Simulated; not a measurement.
# ZrRe: a trial structure relaxed, part 2 of 3

Where does ZrRe go from the start given, nickel arsenide type (P6_3/mmc, No. 194)?

DFT PBE, scalar-relativistic, plane waves, PAW. Earlier steps stand in the parts before.

## 3. Coarse relaxation (candidate A)

input.yaml

```yaml
crystal:
  lattice:
    - [3.572967828, 0.0, 0.0]
    - [-1.786483914, 3.0942809059, 0.0]
    - [0.0, 0.0, 5.1042401823]
  atoms:
    - { symbol: Zr, position: [0.0, 0.0, 0.0] }
    - { symbol: Zr, position: [0.0, 0.0, 0.5] }
    - { symbol: Re, position: [0.3333333333, 0.6666666667, 0.25] }
    - { symbol: Re, position: [0.6666666667, 0.3333333333, 0.75] }
basis:
  ecutwfc: 420
kpoints:
  mp_grid: { grid: [6, 6, 4] }
hamiltonian:
  xc: pbe
scf:
  occupations: { method: gaussian, width: 0.1 }
  lower_state_search: "off"
output:
  forces: true
  stress: true
  eigenvalues: true
relax:
  adjacent_minimum: "off"
  f_tol: 0.04
  max_steps: 70
  cell: { stress_tol: 0.4 }
```

Command:

```console
$ dft run input.yaml --threads 1 --pin off --max-ram 2560MiB --backend cpu --events-out ev --progress --plain --runs-dir out
```

Output:

```text
Warning: RAYON_NUM_THREADS=1 ignored (pool sized by the plan → 1); use --threads N
Engine: dft, x86_64-unknown-linux-gnu
Pseudopotentials: kind: paw
Pseudopotential: Zr, paw, valence charge 12, recommended cutoff 420 eV (normal), Zr.paw
Pseudopotential: Re, paw, valence charge 15, recommended cutoff 420 eV (normal), Re.paw
Functional definition: PBE
  parameter kappa = 0.804
  parameter beta = 0.06672455060314922
  exchange = pbe_x(kappa = kappa, mu = beta*pi^2/3)
  correlation = pbe_c(beta = beta)
Crystal: 4 atoms, lattice volume = 56.431 Å³
Basis set: ecut = 420 eV, 1091 PW (Γ), exchange–correlation on 48×48×72 points (8 copies of the dense FFT grid, shifted against one another)
Bands: 33, of which v1, the nominal top of the filled ones, is band 27 counted from 1 (26 counted from 0)
Symmetry: 24 space group operations
Space group: P63/mmc (ITA 194), of the structure as read, at distance tolerance 3.8e-5 Å
k-points: 21 of 144
Non-local potential: Zr, projectors of the file, l = 0: 3, l = 1: 2, l = 2: 2, l = 3: 2
Non-local potential: Re, projectors of the file, l = 0: 3, l = 1: 2, l = 2: 2, l = 3: 1
PAW form: soft (Blöchl's): semilocal exchange-correlation on the pseudo side does not see the compensation charge
PAW one-centre angular grid: Zr, 590 points (default); XC on 64 Gauss nodes
PAW one-centre angular grid: Re, 590 points (default); XC on 64 Gauss nodes
Initial density: superposition of atomic densities (neutral atoms: chi_scale 0, normalization atom), corrected by the library's trained network
Initial wavefunctions: pseudopotential atomic-orbital guess
Functional: x = pbe(κ = 0.804, μ = 0.2195149727645171), c = pbe(β = 0.06672455060314922)
SCF iter   1: F=—  HF=-30092.063696 eV  |F-HF|=—  |Δ(HF+E_count)|=         —  Δρ=1.24e-2  dr2=5.07e-2  ethr=1.77e-3  ⟨swp⟩=5.5  Hψ=2546  notcnv=0  defer=2
preconditioner: auto → Kerker (q_TF=auto, 2.708 Å⁻¹)  [metal: Δε(μ)=0.011 eV  Ē_g=13.416 eV  σ=0.100 eV  W_gap=0.06  n_scr=22 (ndim 8)  ℏωp=28.8 eV  f_vac=0.000  D(μ)=4.31/eV (n_scr^D=42)]
SCF iter   2: F=—  HF=-30092.065091 eV  |F-HF|=—  |Δ(HF+E_count)|=   1.39e-3  Δρ=6.37e-3  dr2=1.23e-2  ethr=9.40e-5  ⟨swp⟩=1.6  Hψ=880  notcnv=0  defer=2
SCF iter   3: F=—  HF=-30092.062085 eV  |F-HF|=—  |Δ(HF+E_count)|=   3.01e-3  Δρ=8.87e-4  dr2=2.70e-4  ethr=2.28e-5  ⟨swp⟩=2.3  Hψ=1096  notcnv=0  defer=2
SCF iter   4: F=—  HF=-30092.062129 eV  |F-HF|=—  |Δ(HF+E_count)|=   4.42e-5  Δρ=1.08e-4  dr2=4.40e-6  ethr=5.00e-7  ⟨swp⟩=2.2  Hψ=987  notcnv=0  defer=2
SCF iter   5: F=—  HF=-30092.062134 eV  |F-HF|=—  |Δ(HF+E_count)|=   4.92e-6  Δρ=1.62e-5  dr2=7.33e-8  ethr=8.14e-9  ⟨swp⟩=2.0  Hψ=1003  notcnv=0  defer=2
SCF iter   6: F=-30092.062134 eV  HF=-30092.062134 eV  |F-HF|=2.40e-10  |Δ(HF+E_count)|=   4.25e-8  Δρ=3.28e-6  dr2=4.98e-9  ethr=1.36e-10  ⟨swp⟩=6.4  Hψ=2827  notcnv=0
SCF 1 converged in 6 iterations: F = -30092.062134 eV  dr2 = 4.98e-9
relax step   1: F+E_penalty+E_count = -30092.06213398 eV  Δ(F+E_penalty+E_count) = +0.000e0 eV  max|allowed force component| = 5.782e-18 eV/Å  Δτ_max = 0.0000 Å  P = +115.550 GPa  Ω = 56.431 Å³  (6 SCF iters, dr2 threshold 1.00e-7 eV, accepted)
Crystal: 4 atoms, lattice volume = 63.663 Å³
Basis set: ecut = 420 eV, 1241 PW (Γ), exchange–correlation on 48×48×72 points (8 copies of the dense FFT grid, shifted against one another)
Initial density: handed on by an earlier stage of this run
Initial wavefunctions: those handed on with the density
iter 1 solved again at ethr=1.99e-4 eV; its pass at ethr=3.10e-3 eV (dr2=1.07e-1 eV) is discarded
SCF iter   1: F=—  HF=-30096.139951 eV  |F-HF|=—  |Δ(HF+E_count)|=         —  Δρ=1.00e-2  dr2=1.10e-1  ethr=1.99e-4  ⟨swp⟩=1.1  Hψ=3370  notcnv=0
preconditioner: auto → Kerker (q_TF=auto, 2.654 Å⁻¹)  [metal: Δε(μ)=0.006 eV  Ē_g=12.911 eV  σ=0.100 eV  W_gap=0.04  n_scr=22 (ndim 8)  ℏωp=27.1 eV  f_vac=0.000  D(μ)=4.91/eV (n_scr^D=54)]
SCF iter   2: F=—  HF=-30096.124145 eV  |F-HF|=—  |Δ(HF+E_count)|=   1.58e-2  Δρ=5.92e-3  dr2=3.82e-2  ethr=1.99e-4  ⟨swp⟩=1.1  Hψ=695  notcnv=0
SCF iter   3: F=—  HF=-30096.114043 eV  |F-HF|=—  |Δ(HF+E_count)|=   1.01e-2  Δρ=1.23e-3  dr2=1.53e-3  ethr=7.07e-5  ⟨swp⟩=2.0  Hψ=900  notcnv=0
SCF iter   4: F=—  HF=-30096.113678 eV  |F-HF|=—  |Δ(HF+E_count)|=   3.66e-4  Δρ=2.49e-4  dr2=3.11e-5  ethr=2.83e-6  ⟨swp⟩=2.0  Hψ=922  notcnv=0
SCF iter   5: F=—  HF=-30096.113738 eV  |F-HF|=—  |Δ(HF+E_count)|=   6.02e-5  Δρ=7.11e-5  dr2=3.96e-6  ethr=5.75e-8  ⟨swp⟩=2.5  Hψ=1171  notcnv=0
SCF iter   6: F=-30096.113738 eV  HF=-30096.113738 eV  |F-HF|=2.59e-8  |Δ(HF+E_count)|=   2.29e-7  Δρ=1.35e-5  dr2=8.25e-8  ethr=7.41e-10  ⟨swp⟩=3.3  Hψ=2742  notcnv=0
SCF 2 converged in 6 iterations: F = -30096.113738 eV  dr2 = 8.25e-8
relax step   2: F+E_penalty+E_count = -30096.11373816 eV  Δ(F+E_penalty+E_count) = -4.052e0 eV  max|allowed force component| = 5.320e-17 eV/Å  Δτ_max = 0.0000 Å  P = +64.868 GPa  Ω = 63.663 Å³  energy of the carried Pulay correction = -6.556e-3 eV  (6 SCF iters, dr2 threshold 4.00e-7 eV, accepted)
Crystal: 4 atoms, lattice volume = 69.907 Å³
Basis set: ecut = 420 eV, 1387 PW (Γ), exchange–correlation on 48×48×72 points (8 copies of the dense FFT grid, shifted against one another)
iter 1 solved again at ethr=1.52e-4 eV; its pass at ethr=3.10e-3 eV (dr2=8.20e-2 eV) is discarded
SCF iter   1: F=—  HF=-30098.204068 eV  |F-HF|=—  |Δ(HF+E_count)|=         —  Δρ=8.01e-3  dr2=8.34e-2  ethr=1.52e-4  ⟨swp⟩=1.0  Hψ=3367  notcnv=0
preconditioner: auto → Kerker (q_TF=auto, 2.613 Å⁻¹)  [metal: Δε(μ)=0.039 eV  Ē_g=4.342 eV  σ=0.100 eV  W_gap=0.21  n_scr=22 (ndim 8)  ℏωp=20.8 eV  f_vac=0.000  D(μ)=6.61/eV (n_scr^D=96)]
SCF iter   2: F=—  HF=-30098.193554 eV  |F-HF|=—  |Δ(HF+E_count)|=   1.05e-2  Δρ=4.47e-3  dr2=2.58e-2  ethr=1.52e-4  ⟨swp⟩=1.0  Hψ=694  notcnv=0
SCF iter   3: F=—  HF=-30098.187851 eV  |F-HF|=—  |Δ(HF+E_count)|=   5.70e-3  Δρ=9.24e-4  dr2=1.01e-3  ethr=4.78e-5  ⟨swp⟩=2.0  Hψ=901  notcnv=0
SCF iter   4: F=—  HF=-30098.187605 eV  |F-HF|=—  |Δ(HF+E_count)|=   2.46e-4  Δρ=1.92e-4  dr2=2.28e-5  ethr=1.87e-6  ⟨swp⟩=2.0  Hψ=924  notcnv=0
SCF iter   5: F=—  HF=-30098.187603 eV  |F-HF|=—  |Δ(HF+E_count)|=   1.91e-6  Δρ=5.28e-5  dr2=2.37e-6  ethr=4.21e-8  ⟨swp⟩=2.1  Hψ=1182  notcnv=0
SCF iter   6: F=-30098.187603 eV  HF=-30098.187603 eV  |F-HF|=1.95e-8  |Δ(HF+E_count)|=   2.90e-7  Δρ=1.04e-5  dr2=5.74e-8  ethr=7.41e-10  ⟨swp⟩=5.4  Hψ=2643  notcnv=0
SCF 3 converged in 6 iterations: F = -30098.187603 eV  dr2 = 5.74e-8
relax step   3: F+E_penalty+E_count = -30098.18760326 eV  Δ(F+E_penalty+E_count) = -2.074e0 eV  max|allowed force component| = 8.095e-17 eV/Å  Δτ_max = 0.0000 Å  P = +36.271 GPa  Ω = 69.907 Å³  energy of the carried Pulay correction = -1.164e-2 eV  (6 SCF iters, dr2 threshold 4.00e-7 eV, accepted)
[... from here on, the SCF cycles and remarks between the steps are left out ...]
relax step   4: F+E_penalty+E_count = -30099.27590951 eV  Δ(F+E_penalty+E_count) = -1.088e0 eV  max|allowed force component| = 1.318e-16 eV/Å  Δτ_max = 0.0000 Å  P = +17.545 GPa  Ω = 75.621 Å³  energy of the carried Pulay correction = -1.589e-2 eV  (6 SCF iters, dr2 threshold 4.00e-7 eV, accepted)
relax step   5: F+E_penalty+E_count = -30099.74721299 eV  Δ(F+E_penalty+E_count) = -4.713e-1 eV  max|allowed force component| = 1.619e-16 eV/Å  Δτ_max = 0.0000 Å  P = +6.293 GPa  Ω = 79.851 Å³  energy of the carried Pulay correction = -1.884e-2 eV  (6 SCF iters, dr2 threshold 4.00e-7 eV, accepted)
relax step   6: F+E_penalty+E_count = -30099.95203864 eV  Δ(F+E_penalty+E_count) = -2.048e-1 eV  max|allowed force component| = 1.480e-16 eV/Å  Δτ_max = 0.0000 Å  P = +0.421 GPa  Ω = 81.705 Å³  energy of the carried Pulay correction = -2.014e-2 eV  (6 SCF iters, dr2 threshold 4.00e-7 eV, accepted)
relax step   7: F+E_penalty+E_count = -30100.09174618 eV  Δ(F+E_penalty+E_count) = -1.397e-1 eV  max|allowed force component| = 1.850e-17 eV/Å  Δτ_max = 0.0000 Å  P = +0.093 GPa  Ω = 80.215 Å³  energy of the carried Pulay correction = -1.927e-2 eV  (6 SCF iters, dr2 threshold 4.00e-7 eV, accepted)
relax step   8: F+E_penalty+E_count = -30100.23994610 eV  Δ(F+E_penalty+E_count) = -1.482e-1 eV  max|allowed force component| = 3.770e-16 eV/Å  Δτ_max = 0.0000 Å  P = -0.851 GPa  Ω = 78.089 Å³  energy of the carried Pulay correction = -1.797e-2 eV  (6 SCF iters, dr2 threshold 4.00e-7 eV, accepted)
relax step   9: F+E_penalty+E_count = -30100.33039285 eV  Δ(F+E_penalty+E_count) = -9.045e-2 eV  max|allowed force component| = 3.840e-16 eV/Å  Δτ_max = 0.0000 Å  P = -0.119 GPa  Ω = 74.843 Å³  energy of the carried Pulay correction = -1.584e-2 eV  (6 SCF iters, dr2 threshold 4.00e-7 eV, accepted)
relax step  10: F+E_penalty+E_count = -30100.32809750 eV  Δ(F+E_penalty+E_count) = +2.295e-3 eV  max|allowed force component| = 1.619e-16 eV/Å  Δτ_max = 0.0000 Å  P = -0.061 GPa  Ω = 73.615 Å³  energy of the carried Pulay correction = -1.500e-2 eV  (6 SCF iters, dr2 threshold 4.00e-7 eV, rejected (line search))
relax step  11: F+E_penalty+E_count = -30100.33354538 eV  Δ(F+E_penalty+E_count) = -3.153e-3 eV  max|allowed force component| = 1.527e-16 eV/Å  Δτ_max = 0.0000 Å  P = -0.216 GPa  Ω = 74.282 Å³  energy of the carried Pulay correction = -1.546e-2 eV  (6 SCF iters, accepted)
relax step  12: F+E_penalty+E_count = -30100.33364712 eV  Δ(F+E_penalty+E_count) = -1.017e-4 eV  max|allowed force component| = 2.475e-16 eV/Å  Δτ_max = 0.0000 Å  P = -0.031 GPa  Ω = 74.304 Å³  energy of the carried Pulay correction = -1.547e-2 eV  (6 SCF iters, dr2 threshold 4.00e-7 eV, accepted)
relax step  13: F+E_penalty+E_count = -30101.21821769 eV  Δ(F+E_penalty+E_count) = -8.846e-1 eV  max|allowed force component| = 2.475e-16 eV/Å  Δτ_max = 0.0000 Å  P = +11.095 GPa  Ω = 74.304 Å³  stress off target by 3.04e1 GPa  SCF on the basis re-selected at this cell (its energy is not comparable with the rows above)  (7 SCF iters)
relax step  14: F+E_penalty+E_count = -30101.58018660 eV  Δ(F+E_penalty+E_count) = -3.620e-1 eV  max|allowed force component| = 3.123e-16 eV/Å  Δτ_max = 0.0000 Å  P = +10.214 GPa  Ω = 73.938 Å³  energy of the carried Pulay correction = +1.694e-4 eV  (6 SCF iters, dr2 threshold 4.00e-7 eV, accepted)
relax step  15: F+E_penalty+E_count = -30102.02013484 eV  Δ(F+E_penalty+E_count) = -4.399e-1 eV  max|allowed force component| = 2.174e-16 eV/Å  Δτ_max = 0.0000 Å  P = +6.292 GPa  Ω = 74.640 Å³  energy of the carried Pulay correction = -1.906e-4 eV  (6 SCF iters, dr2 threshold 4.00e-7 eV, accepted)
relax step  16: F+E_penalty+E_count = -30102.40467274 eV  Δ(F+E_penalty+E_count) = -3.845e-1 eV  max|allowed force component| = 3.099e-16 eV/Å  Δτ_max = 0.0000 Å  P = +4.865 GPa  Ω = 74.210 Å³  energy of the carried Pulay correction = +1.173e-5 eV  (6 SCF iters, dr2 threshold 4.00e-7 eV, accepted)
relax step  17: F+E_penalty+E_count = -30102.66420665 eV  Δ(F+E_penalty+E_count) = -2.595e-1 eV  max|allowed force component| = 5.597e-16 eV/Å  Δτ_max = 0.0000 Å  P = +3.031 GPa  Ω = 74.088 Å³  energy of the carried Pulay correction = +5.923e-5 eV  (6 SCF iters, dr2 threshold 4.00e-7 eV, accepted)
relax step  18: F+E_penalty+E_count = -30102.84420142 eV  Δ(F+E_penalty+E_count) = -1.800e-1 eV  max|allowed force component| = 2.591e-16 eV/Å  Δτ_max = 0.0000 Å  P = +2.454 GPa  Ω = 73.502 Å³  energy of the carried Pulay correction = +3.274e-4 eV  (6 SCF iters, dr2 threshold 4.00e-7 eV, accepted)
relax step  19: F+E_penalty+E_count = -30102.92227840 eV  Δ(F+E_penalty+E_count) = -7.808e-2 eV  max|allowed force component| = 2.174e-16 eV/Å  Δτ_max = 0.0000 Å  P = +0.798 GPa  Ω = 73.431 Å³  energy of the carried Pulay correction = +3.477e-4 eV  (6 SCF iters, dr2 threshold 4.00e-7 eV, accepted)
relax step  20: F+E_penalty+E_count = -30102.92543273 eV  Δ(F+E_penalty+E_count) = -3.154e-3 eV  max|allowed force component| = 1.989e-16 eV/Å  Δτ_max = 0.0000 Å  P = -0.171 GPa  Ω = 73.581 Å³  energy of the carried Pulay correction = +2.731e-4 eV  (6 SCF iters, dr2 threshold 4.00e-7 eV, accepted)
relax step  21: F+E_penalty+E_count = -30102.92585906 eV  Δ(F+E_penalty+E_count) = -4.263e-4 eV  max|allowed force component| = 2.290e-16 eV/Å  Δτ_max = 0.0000 Å  P = -0.013 GPa  Ω = 73.579 Å³  energy of the carried Pulay correction = +2.749e-4 eV  (6 SCF iters, dr2 threshold 4.00e-7 eV, accepted)
relax step  22: F+E_penalty+E_count = -30102.96704770 eV  Δ(F+E_penalty+E_count) = -4.119e-2 eV  max|allowed force component| = 2.197e-16 eV/Å  Δτ_max = 0.0000 Å  P = +0.815 GPa  Ω = 73.579 Å³  stress off target by 2.30e0 GPa  SCF on the basis re-selected at this cell (its energy is not comparable with the rows above)  (6 SCF iters)
relax step  23: F+E_penalty+E_count = -30102.97057044 eV  Δ(F+E_penalty+E_count) = -3.523e-3 eV  max|allowed force component| = 2.220e-16 eV/Å  Δτ_max = 0.0000 Å  P = +0.095 GPa  Ω = 73.749 Å³  energy of the carried Pulay correction = -7.264e-5 eV  (6 SCF iters, dr2 threshold 4.00e-7 eV, accepted)
iter 1 solved again at ethr=2.13e-8 eV; its pass at ethr=3.10e-3 eV (dr2=1.15e-5 eV) is discarded
SCF iter   1: F=—  HF=-30102.970585 eV  |F-HF|=—  |Δ(HF+E_count)|=         —  Δρ=1.82e-5  dr2=2.38e-8  ethr=2.13e-8  ⟨swp⟩=3.2  Hψ=4278  notcnv=0
preconditioner: auto → Resta (q_TF=auto, 2.590 Å⁻¹)  ε∞=26.4  [insulator: Δε(μ)=0.246 eV  Ē_g=4.028 eV  σ=0.100 eV  W_gap=0.79  n_scr=24 (ndim 8)  ℏωp=20.3 eV  f_vac=0.000  D(μ)=1.32/eV (n_scr^D=4)  ε∞_Penn≈26.4]
SCF iter   2: F=—  HF=-30102.970629 eV  |F-HF|=—  |Δ(HF+E_count)|=   4.38e-5  Δρ=9.39e-6  dr2=5.99e-9  ethr=4.40e-11  ⟨swp⟩=2.5  Hψ=1294  notcnv=0
iter 3 did not close the SCF: its close was put off for the readings that it lacked (scf_convergence_deferred on its scf_iter line)
SCF iter   3: F=-30102.970629 eV  HF=-30102.970629 eV  |F-HF|=4.37e-11  |Δ(HF+E_count)|=   3.52e-8  Δρ=4.99e-7  dr2=3.50e-11  ethr=1.11e-11  ⟨swp⟩=2.7  Hψ=1262  notcnv=0
iter 4 did not close the SCF: its close was put off for the readings that it lacked (scf_convergence_deferred on its scf_iter line)
SCF iter   4: F=-30102.970629 eV  HF=-30102.970629 eV  |F-HF|=0.00e0  |Δ(HF+E_count)|=  4.37e-11  Δρ=8.98e-8  dr2=3.12e-12  ethr=1.00e-12  ⟨swp⟩=1.0  Hψ=693  notcnv=0
iter 5 did not close the SCF: its close was put off for the readings that it lacked (scf_convergence_deferred on its scf_iter line)
SCF iter   5: F=-30102.970629 eV  HF=-30102.970629 eV  |F-HF|=1.46e-11  |Δ(HF+E_count)|=  1.46e-11  Δρ=2.00e-8  dr2=1.98e-13  ethr=1.00e-12  ⟨swp⟩=1.0  Hψ=693  notcnv=0
iter 6 did not close the SCF: its close was put off for the readings that it lacked (scf_convergence_deferred on its scf_iter line)
SCF iter   6: F=-30102.970629 eV  HF=-30102.970629 eV  |F-HF|=1.09e-11  |Δ(HF+E_count)|=  3.64e-12  Δρ=3.78e-9  dr2=1.16e-14  ethr=1.00e-12  ⟨swp⟩=1.0  Hψ=693  notcnv=0
SCF iter   7: F=-30102.970629 eV  HF=-30102.970629 eV  |F-HF|=7.28e-12  |Δ(HF+E_count)|=  1.82e-11  Δρ=7.27e-10  dr2=3.90e-16  ethr=1.00e-12  ⟨swp⟩=1.0  Hψ=1470  notcnv=0
SCF 24 converged in 7 iterations: F = -30102.970629 eV  dr2 = 3.90e-16
relax step  24: F+E_penalty+E_count = -30102.97062912 eV  Δ(F+E_penalty+E_count) = -5.868e-5 eV  max|allowed force component| = 2.544e-16 eV/Å  Δτ_max = 0.0000 Å  P = +0.095 GPa  Ω = 73.749 Å³  stress off target by 2.19e-1 GPa  SCF on the basis re-selected at this cell (its energy is not comparable with the rows above)  (7 SCF iters)
basis re-selected at this cell: Δ(F+E_penalty+E_count) = -5.868e-5 eV, ΔP = +0.000 GPa vs the last step (what re-selecting the basis moved, of the pressure what is left beyond the Pulay correction that the steps carried, after the strain that the cell walked since its last selection, with what the two solves' SCF thresholds leave and, on support functions, any second-order correction that the steps lacked; it is no measure of the basis error at this ecutwfc). This SCF's stress stands 2.19e-1 GPa from its target on what of the cell is left free (relax.cell.stress_tol is 4.00e-1 GPa) and its largest allowed force component is 2.54e-16 eV/Å (relax.f_tol is 4.00e-2 eV/Å): within both
SCF converged after 7 iterations
Free energy (F): -30102.970629 eV
Harris-Foulkes:  -30102.970629 eV  (|F-HF|=7.28e-12)
Internal energy: -30102.964006 eV  (E = F + TS)
E sigma→0 (E₀):  -30102.967317 eV
Entropy (-TS):   -0.006624 eV (-1.656 meV/atom)
Fermi energy:    18.133389 eV
--- Per-component energies (eV) ---
  E_band       = -390.844862
  E_kinetic    = 1747.637715
  E_local      = -3038.902155  (includes V_loc(G=0)·N_el)
  E_nonlocal   = 263.102888
  E_hartree    = 1037.411065
  E_xc         = -1129.834316
  E_vxc        = -988.484113  (∫ρ·V_xc dr)
  E_paw        = -23227.422032  (= ΣΔE_a)
  E_vpaw       = -449.021226  (= ΣTr[D̂ρ^β])
  E_aug_tail   = -0.000101  (compensation charges beyond the density's cutoff)
  E_ewald      = -5754.957069
  E_smearing   = -0.006624  (= −TS)
  E_closure    = -0.000000  (closes the sum)
  Σ components = -30102.970629   (vs F -30102.970629, Δ=0.00e0)
--- Forces (eV/Å), atoms counted from 1 ---
  atom   1  Zr     0.00000000    -0.00000000    -0.00000000
  atom   2  Zr     0.00000000     0.00000000     0.00000000
  atom   3  Re    -0.00000000     0.00000000     0.00000000
  atom   4  Re     0.00000000    -0.00000000    -0.00000000
  max |Σ_I F_I| component: 1.85e-17 eV/Å
--- Stress (GPa, compression-positive) ---
        0.033521       0.000000       0.000000
        0.000000       0.033521      -0.000000
        0.000000      -0.000000       0.219247
  P = ⅓ Tr σ = 0.0954 GPa (0.954 kbar)
--- Band table (eV; the first three rows and the last of 21) ---
  k-point 0: bands = ["-61.2178", "-61.2177", "-30.0817", "-30.0695", "-23.0462", "-23.0462", "-23.0460", "-23.0460", "-23.0440", "-23.0071", "-8.2516", "-8.1294", "-7.7104", "-7.7104", "-7.7070", "-7.7070", "10.8624", "12.6411", "13.9460", "14.3311", "16.7139", "16.7139", "17.1026", "17.1026", "17.1686", "17.3225", "17.3225", "18.8521", "18.8521", "19.2609", "19.4956", "19.4956", "19.9148"]
  k-point 1: bands = ["-61.2178", "-61.2178", "-30.0799", "-30.0713", "-23.0462", "-23.0462", "-23.0460", "-23.0460", "-23.0386", "-23.0126", "-8.2339", "-8.1474", "-7.7099", "-7.7099", "-7.7075", "-7.7075", "11.0519", "12.2586", "14.0132", "14.3154", "16.7862", "16.7862", "17.1729", "17.1729", "17.2829", "17.2829", "17.6385", "18.2793", "18.2793", "19.4804", "19.5930", "20.1242", "20.1242"]
  k-point 2: bands = ["-61.2178", "-61.2178", "-30.0756", "-30.0756", "-23.0461", "-23.0461", "-23.0461", "-23.0461", "-23.0255", "-23.0255", "-8.1908", "-8.1908", "-7.7087", "-7.7087", "-7.7087", "-7.7087", "11.5751", "11.5751", "14.1770", "14.1770", "16.9765", "16.9765", "16.9765", "16.9765", "17.6555", "17.6555", "17.6555", "17.6555", "18.6815", "18.6815", "20.0414", "20.0414", "20.7256"]
  k-point 20: bands = ["-61.2034", "-61.2034", "-29.9283", "-29.9283", "-23.2205", "-23.2205", "-23.2189", "-23.2189", "-22.9973", "-22.9973", "-8.3792", "-8.3792", "-8.3431", "-8.3431", "-8.0301", "-8.0301", "14.8768", "14.8768", "15.5133", "15.5133", "15.7658", "15.7658", "15.8161", "15.8161", "17.1253", "17.1253", "18.3661", "18.3661", "20.0334", "20.0334", "20.8276", "20.8276", "21.3422"]
--- Relaxed structure (21 steps of the walk, 20 accepted, 3 SCFs on fresh bases) ---
  F+E_penalty+E_count = -30102.97062912 eV   max|allowed force component| = 2.544e-16 eV/Å   (the final SCF, on the basis selected at the relaxed cell)
  cell:  # Å, volume = 73.7491 Å³
    - [3.134171478468157, 3.1937464833920716e-33, -3.0573254808832247e-33]
    - [-1.5670857392340785, 2.714272120170057, -6.853244592067081e-34]
    - [-4.3676081961145034e-33, -3.652132036848802e-33, 8.669232451935104]
  atoms:
    - { symbol: Zr, position: [6.070619095316498e-34, 1.2989084422173368e-33, 3.5373713978511055e-36] }
    - { symbol: Zr, position: [1.3962372403441591e-33, 1.1433854859637642e-33, 0.4999999999999999] }
    - { symbol: Re, position: [0.33333333333333326, 0.6666666666666666, 0.24999999999999994] }
    - { symbol: Re, position: [0.6666666666666667, 0.3333333333333333, 0.7499999999999998] }
```

It took 36 s on 1 thread of Intel Xeon 6975P-C (Granite Rapids), shared host; peak memory 0.44 GiB.

The steps of the relaxation:

| step | energy from step 1 (eV/cell) | largest force component (eV/Å) | pressure (GPa) | volume (Å³) |
| --- | --- | --- | --- | --- |
| 1 | 0.0000 | 0.0000 | 115.55 | 56.43 |
| 2 | -4.0516 | 0.0000 | 64.87 | 63.66 |
| 3 | -6.1255 | 0.0000 | 36.27 | 69.91 |
| 4 | -7.2138 | 0.0000 | 17.55 | 75.62 |
| 5 | -7.6851 | 0.0000 | 6.29 | 79.85 |
| 6 | -7.8899 | 0.0000 | 0.42 | 81.70 |
| 7 | -8.0296 | 0.0000 | 0.09 | 80.22 |
| 8 | -8.1778 | 0.0000 | -0.85 | 78.09 |
| 9 | -8.2683 | 0.0000 | -0.12 | 74.84 |
| 10 | -8.2660 | 0.0000 | -0.06 | 73.62 |
| 11 | -8.2714 | 0.0000 | -0.22 | 74.28 |
| 12 | -8.2715 | 0.0000 | -0.03 | 74.30 |
| 13 | -9.1561 | 0.0000 | 11.10 | 74.30 |
| 14 | -9.5181 | 0.0000 | 10.21 | 73.94 |
| 15 | -9.9580 | 0.0000 | 6.29 | 74.64 |
| 16 | -10.3425 | 0.0000 | 4.86 | 74.21 |
| 17 | -10.6021 | 0.0000 | 3.03 | 74.09 |
| 18 | -10.7821 | 0.0000 | 2.45 | 73.50 |
| 19 | -10.8601 | 0.0000 | 0.80 | 73.43 |
| 20 | -10.8633 | 0.0000 | -0.17 | 73.58 |
| 21 | -10.8637 | 0.0000 | -0.01 | 73.58 |
| 22 | -10.9049 | 0.0000 | 0.81 | 73.58 |
| 23 | -10.9084 | 0.0000 | 0.10 | 73.75 |
| 24 | -10.9085 | 0.0000 | 0.10 | 73.75 |

Step 1 is the start. Steps 13, 22, 24 each repeat the geometry before them on a plane-wave basis chosen anew, so the energy can jump there without any move. Step 10 was tried and not accepted.

|  | before | after | change |
| --- | --- | --- | --- |
| a (Å) | 3.573 | 3.134 | -12.3 % |
| b (Å) | 3.573 | 3.134 | -12.3 % |
| c (Å) | 5.104 | 8.669 | +69.8 % |
| volume (Å³/atom) | 14.11 | 18.44 | +30.7 % |
| shortest distance (Å) | 2.426 | 2.823 | +16.4 % |
| space group (0.01 Å) | P6_3/mmc | P6_3/mmc | same |

The run keeps the 24 symmetry operations of the start, so it could not have lowered the symmetry.

(Continued in part 3 of 3.)
